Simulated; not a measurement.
# LiAu6: a trial structure relaxed

Aim: relax a trial structure of LiAu6 and see where it ends.

Method: DFT PBE, scalar-relativistic, plane waves, PAW.

## Step 1: The starting structure

It takes space group Pm-3m (No. 221, cubic). The conventional cell has a = 5.019 Å, b = 5.019 Å, c = 5.019 Å, α = 90.00°, β = 90.00°, γ = 90.00°. Li (site symmetry m-3m) has 24 Au at 3.69 Å as nearest neighbours. Au (site symmetry 4mm) has 5 Au at 2.05 to 2.10 Å as nearest neighbours.

Coordinates:

```cif
data_structure
_symmetry_space_group_name_H-M 'Pm-3m'
_symmetry_Int_Tables_number 221
_cell_length_a 5.0191
_cell_length_b 5.0191
_cell_length_c 5.0191
_cell_angle_alpha 90.000
_cell_angle_beta 90.000
_cell_angle_gamma 90.000
_cell_volume 126.44
loop_
_atom_site_label
_atom_site_type_symbol
_atom_site_symmetry_multiplicity
_atom_site_Wyckoff_symbol
_atom_site_fract_x
_atom_site_fract_y
_atom_site_fract_z
_atom_site_occupancy
Li1 Li 1 a 0.00000 0.00000 0.00000 1
Au1 Au 6 f 0.20430 0.50000 0.50000 1
```

A structure generator made this guess: species swapped into a database cell of EuB6 (Pm-3m, No. 221), with Li on the Eu sites and Au on the B sites. Its size is a rough estimate.

## Step 2: The guess as it stands, on a coarse mesh

Input file input.yaml:

```yaml
crystal:
  lattice:
    - [5.01907755, 0.0, 0.0]
    - [0.0, 5.01907755, 0.0]
    - [0.0, 0.0, 5.01907755]
  atoms:
    - { symbol: Li, position: [0.0, 0.0, 0.0] }
    - { symbol: Au, position: [0.2043, 0.5, 0.5] }
    - { symbol: Au, position: [0.5, 0.2043, 0.5] }
    - { symbol: Au, position: [0.7957, 0.5, 0.5] }
    - { symbol: Au, position: [0.5, 0.7957, 0.5] }
    - { symbol: Au, position: [0.5, 0.5, 0.2043] }
    - { symbol: Au, position: [0.5, 0.5, 0.7957] }
basis:
  ecutwfc: 420
kpoints:
  mp_grid: { grid: [4, 4, 4] }
hamiltonian:
  xc: pbe
scf:
  occupations: { method: gaussian, width: 0.1 }
  lower_state_search: "off"
output:
  forces: true
  stress: true
  eigenvalues: true
```

Run with:

```
dft run input.yaml --threads 1 --pin off --max-ram 2048MiB --backend cpu --events-out ev --progress --plain --runs-dir out
```

The program printed, shortened:

```text
[...]
SCF converged after 9 iterations
Free energy (F): -79043.737053 eV
[...]
E sigma→0 (E₀):  -79043.732266 eV
Entropy (-TS):   -0.009574 eV (-1.368 meV/atom)
Fermi energy:    18.247166 eV
[...]
--- Forces (eV/Å), atoms counted from 1 ---
  atom   1  Li    -0.00000000    -0.00000000    -0.00000000
  atom   2  Au   -29.20532815    -0.00000000     0.00000000
  atom   3  Au     0.00000000   -29.20532815     0.00000000
  atom   4  Au    29.20532815     0.00000000     0.00000000
  atom   5  Au    -0.00000000    29.20532815     0.00000000
  atom   6  Au     0.00000000     0.00000000   -29.20532815
  atom   7  Au     0.00000000     0.00000000    29.20532815
[...]
--- Stress (GPa, compression-positive) ---
      241.842703       0.000000       0.000000
        0.000000     241.842703       0.000000
        0.000000       0.000000     241.842703
  P = ⅓ Tr σ = 241.8427 GPa (2418.427 kbar)
--- Band table (eV; the first three rows and the last of 10) ---
[...]
```

It took 6.8 s on 1 thread of Arm Neoverse V1, shared host; peak memory 0.39 GiB.

From the probe: pressure 241.8 GPa, largest force 29.21 eV/Å, gap on this mesh none (metal). A guess like this is first relaxed loosely on the coarse mesh.

(Continued in part 2 of 3.)
